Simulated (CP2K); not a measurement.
**GeH2 (SMILES [GeH2]): PBE/TZV2P-MOLOPT-PBE-GTH (core potential)**

Aim: the vertical ionisation energy of GeH2 at PBE/TZV2P-MOLOPT-PBE-GTH (core potential), from 2 runs. 

Program for the calculation: CP2K 2026.2.

1 further run of the same task is left out (set aside as unsound or not needed). Runs told in other sessions of the task aren't counted.

### 1 The system as given

GeH2: 3 atoms, total charge 0, spin state singlet. As SMILES, `[GeH2]`. The shape is that of a PBE0-D4/def2-TZVP optimisation.

Bond lengths: Ge1–H2 1.595 Å, Ge1–H3 1.594 Å. Angles: H2–Ge1–H3 90.6°.

### 2 A single-point energy at PBE/TZV2P-MOLOPT-PBE-GTH (core potential)

Input file molecule.xyz:

```xyz
3

Ge    -0.570100     0.405100    -0.263700
H      0.783000     0.743600     0.509000
H     -0.212900    -1.148700    -0.245300
```

Input file mol.inp:

```
&GLOBAL
    PROJECT_NAME mol
    RUN_TYPE ENERGY
    PRINT_LEVEL MEDIUM
&END GLOBAL

&FORCE_EVAL
    METHOD QUICKSTEP
    &DFT
        BASIS_SET_FILE_NAME BASIS_MOLOPT_UZH
        POTENTIAL_FILE_NAME POTENTIAL_UZH
        &QS
            METHOD GPW
            EPS_DEFAULT 1.0E-10
        &END QS
        &MGRID
            CUTOFF 400
            REL_CUTOFF 50
            NGRIDS 4
        &END MGRID
        &POISSON
            PERIODIC NONE
            POISSON_SOLVER MULTIPOLE
        &END POISSON
        &SCF
            SCF_GUESS ATOMIC
            EPS_SCF 1.0E-06
            MAX_SCF 150
            ADDED_MOS 5
            &DIAGONALIZATION
                ALGORITHM STANDARD
            &END DIAGONALIZATION
            &MIXING
                METHOD BROYDEN_MIXING
                ALPHA 0.3
                NBUFFER 8
            &END MIXING
        &END SCF
        &XC
            &XC_FUNCTIONAL PBE
            &END XC_FUNCTIONAL
        &END XC
        &PRINT
            &MOMENTS
                PERIODIC F
                REFERENCE COM
                MAX_MOMENT 1
            &END MOMENTS
            &MO ON
                ENERGIES T
                OCCUPATION_NUMBERS T
                NDIGITS 6
                &EACH
                    QS_SCF 0
                &END EACH
                ADD_LAST NUMERIC
            &END MO
            &HIRSHFELD OFF
            &END HIRSHFELD
        &END PRINT
    &END DFT
    &SUBSYS
        &CELL
            ABC 8.4 8.9 7.8
            PERIODIC NONE
        &END CELL
        &TOPOLOGY
            COORD_FILE_NAME molecule.xyz
            COORD_FILE_FORMAT XYZ
            &CENTER_COORDINATES
            &END CENTER_COORDINATES
        &END TOPOLOGY
        &KIND Ge
            BASIS_SET TZV2P-MOLOPT-PBE-GTH-q4
            POTENTIAL GTH-PBE-q4
        &END KIND
        &KIND H
            BASIS_SET TZV2P-MOLOPT-PBE-GTH-q1
            POTENTIAL GTH-PBE-q1
        &END KIND
    &END SUBSYS
&END FORCE_EVAL
```

Command:

```console
$ OMP_NUM_THREADS=1 cp2k.psmp -i mol.inp > mol.out 2>&1
```

Log:

```text
CP2K| version string:                                       CP2K version 2026.2
[...]
 GLOBAL| Method name                                                        CP2K
[...]
 GLOBAL| Run type                                                         ENERGY
[...]
 DFT| Spin restricted Kohn-Sham (RKS) calculation                            RKS
 DFT| Multiplicity                                                             1
[...]
 DFT| Charge                                                                   0
[...]
 FUNCTIONAL| PBE:
 QS| Method:                                                                 GPW
[...]
 QS| Density cutoff [a.u.]:                                                200.0
[...]
 QS| Relative density cutoff [a.u.]:                                        25.0
[...]
                             - Atoms:                                          3
[...]
                             - Spherical basis functions:                     57
[...]
 Number of electrons:                                                          6
[...]
     1 NoMix/Diag. 0.30E+00    0.5     0.67389998        -4.8266212418 -4.83E+00
[...]
    17 Broy./Diag. 0.30E+00    0.7     0.00000051        -5.0108511483  5.92E-07
  *** SCF run converged in    17 steps ***
[...]
  Overlap energy of the core charge distribution:               0.00000045770589
  Self energy of the core charge distribution:                -11.16411550639978
  Core Hamiltonian energy:                                      2.82406889406563
  Hartree energy:                                               5.09452528529092
  Exchange-correlation energy:                                 -1.76533027898800
  Total energy:                                                -5.01085114832536
[...]
                     Mulliken Population Analysis
 #  Atom  Element  Kind  Atomic population                           Net charge
       1     Ge       1          3.776833                              0.223167
       2     H        2          1.111372                             -0.111372
       3     H        2          1.111795                             -0.111795
 # Total charge                              6.000000                 -0.000000
[...]
  Dipole moment [Debye]
    X= -0.1083284E+00 Y=  0.8987840E-01 Z= -0.4456244E-01  Total=      0.1476448
 ENERGY| Total FORCE_EVAL ( QS ) energy [hartree]             -5.010851148325357
[...]
```

It took 11 s on 1 thread of Arm Neoverse V2, shared host; peak memory 0.87 GiB.

### 3 The doublet cation

molecule.xyz is that of step 2.

Input file mol.inp:

```
&GLOBAL
    PROJECT mol
    RUN_TYPE ENERGY
    PRINT_LEVEL MEDIUM
&END GLOBAL

&FORCE_EVAL
    METHOD Quickstep
    &DFT
        BASIS_SET_FILE_NAME BASIS_MOLOPT_UZH
        POTENTIAL_FILE_NAME POTENTIAL_UZH
        CHARGE 1
        MULTIPLICITY 2
        UKS T
        # Quickstep
        &QS
            METHOD GPW
            EPS_DEFAULT 1.0E-10
        &END QS
        # plane-wave cutoff in Ry
        &MGRID
            CUTOFF 400
            REL_CUTOFF 50
            NGRIDS 4
        &END MGRID
        # isolated system
        &POISSON
            PERIODIC NONE
            POISSON_SOLVER MULTIPOLE
        &END POISSON
        &SCF
            SCF_GUESS ATOMIC
            EPS_SCF 1.0E-05
            MAX_SCF 40
            &OT
                MINIMIZER DIIS
                PRECONDITIONER FULL_ALL
            &END OT
            &OUTER_SCF
                EPS_SCF 1.0E-05
                MAX_SCF 2
            &END OUTER_SCF
        &END SCF
        &XC
            &XC_FUNCTIONAL PBE
            &END XC_FUNCTIONAL
        &END XC
        # extra output
        &PRINT
            &MOMENTS
                PERIODIC F
                REFERENCE COM
                MAX_MOMENT 1
            &END MOMENTS
            &MO_CUBES
                NLUMO 2
                NHOMO -1
                WRITE_CUBE F
            &END MO_CUBES
            &HIRSHFELD OFF
            &END HIRSHFELD
        &END PRINT
    &END DFT
    &SUBSYS
        &CELL
            ABC 8.4 8.9 7.8
            PERIODIC NONE
        &END CELL
        &TOPOLOGY
            COORD_FILE_NAME molecule.xyz
            COORD_FILE_FORMAT XYZ
            &CENTER_COORDINATES
            &END CENTER_COORDINATES
        &END TOPOLOGY
        &KIND Ge
            BASIS_SET TZV2P-MOLOPT-PBE-GTH-q4
            POTENTIAL GTH-PBE-q4
        &END KIND
        &KIND H
            BASIS_SET TZV2P-MOLOPT-PBE-GTH-q1
            POTENTIAL GTH-PBE-q1
        &END KIND
    &END SUBSYS
&END FORCE_EVAL
```

Command:

```console
$ OMP_NUM_THREADS=1 cp2k.psmp mol.inp > mol.out
```

Log:

```text
CP2K| version string:                                       CP2K version 2026.2
[...]
 GLOBAL| Method name                                                        CP2K
[...]
 GLOBAL| Run type                                                         ENERGY
[...]
 DFT| Spin unrestricted (spin-polarized) Kohn-Sham calculation               UKS
 DFT| Multiplicity                                                             2
[...]
 DFT| Charge                                                                   1
[...]
 FUNCTIONAL| PBE:
 QS| Method:                                                                 GPW
[...]
 QS| Density cutoff [a.u.]:                                                200.0
[...]
 QS| Relative density cutoff [a.u.]:                                        25.0
[...]
                             - Atoms:                                          3
[...]
                             - Spherical basis functions:                     57
[...]
 Number of electrons:                                                          3
[...]
     1 OT DIIS     0.15E+00    0.9     0.07468865        -4.0985271248 -4.10E+00
[...]
    19 OT DIIS     0.15E+00    0.9     0.00000631        -4.6674343183 -1.17E-08
  *** SCF run converged in    19 steps ***
[...]
  Overlap energy of the core charge distribution:               0.00000045770589
  Self energy of the core charge distribution:                -11.16411550639978
  Core Hamiltonian energy:                                      2.57680776040888
  Hartree energy:                                               5.42830718864550
  Exchange-correlation energy:                                 -1.50843421866384
  Total energy:                                                -4.66743431830336
[...]
                     Mulliken Population Analysis
 #  Atom  Element  Kind  Atomic population (alpha,beta) Net charge  Spin moment
       1     Ge       1         1.800178     1.185139     1.014683     0.615039
       2     H        2         0.599356     0.408858    -0.008214     0.190498
       3     H        2         0.600466     0.406003    -0.006469     0.194463
 # Total charge and spin        3.000000     2.000000     1.000000     1.000000
[...]
  Dipole moment [Debye]
    X=  0.1741281E+00 Y= -0.1159976E+00 Z=  0.8044693E-01  Total=      0.2241601
[...]
 HOMO - LUMO gap [eV] :    2.078703
 ENERGY| Total FORCE_EVAL ( QS ) energy [hartree]             -4.667434318303362
[...]
```

It took 20 s on 1 thread of Arm Neoverse V2, shared host; peak memory 0.65 GiB.

### 4 Results

At PBE/TZV2P-MOLOPT-PBE-GTH (core potential):

| quantity | value |
| --- | --- |
| singlet GeH2: total energy | -5.01085 Eh |
| singlet GeH2: dipole moment | 0.15 D |
| singlet GeH2: HOMO energy | -5.86 eV |
| singlet GeH2: LUMO energy | -3.80 eV |
| singlet GeH2: HOMO–LUMO gap | 2.06 eV |
| doublet cation: total energy | -4.66743 Eh |
| doublet cation: HOMO energy (highest over α and β) | -14.50 eV |
| doublet cation: LUMO energy (lowest over α and β) | -12.69 eV |
| doublet cation: ⟨S²⟩ | 0.753 |
| vertical ionisation energy (to the doublet cation) | 9.345 eV |

What this shows: Removing an electron at fixed nuclei costs 9.34 eV (215 kcal/mol). The negative HOMO energy of the first species, 5.86 eV, lies 3.49 eV below that difference.
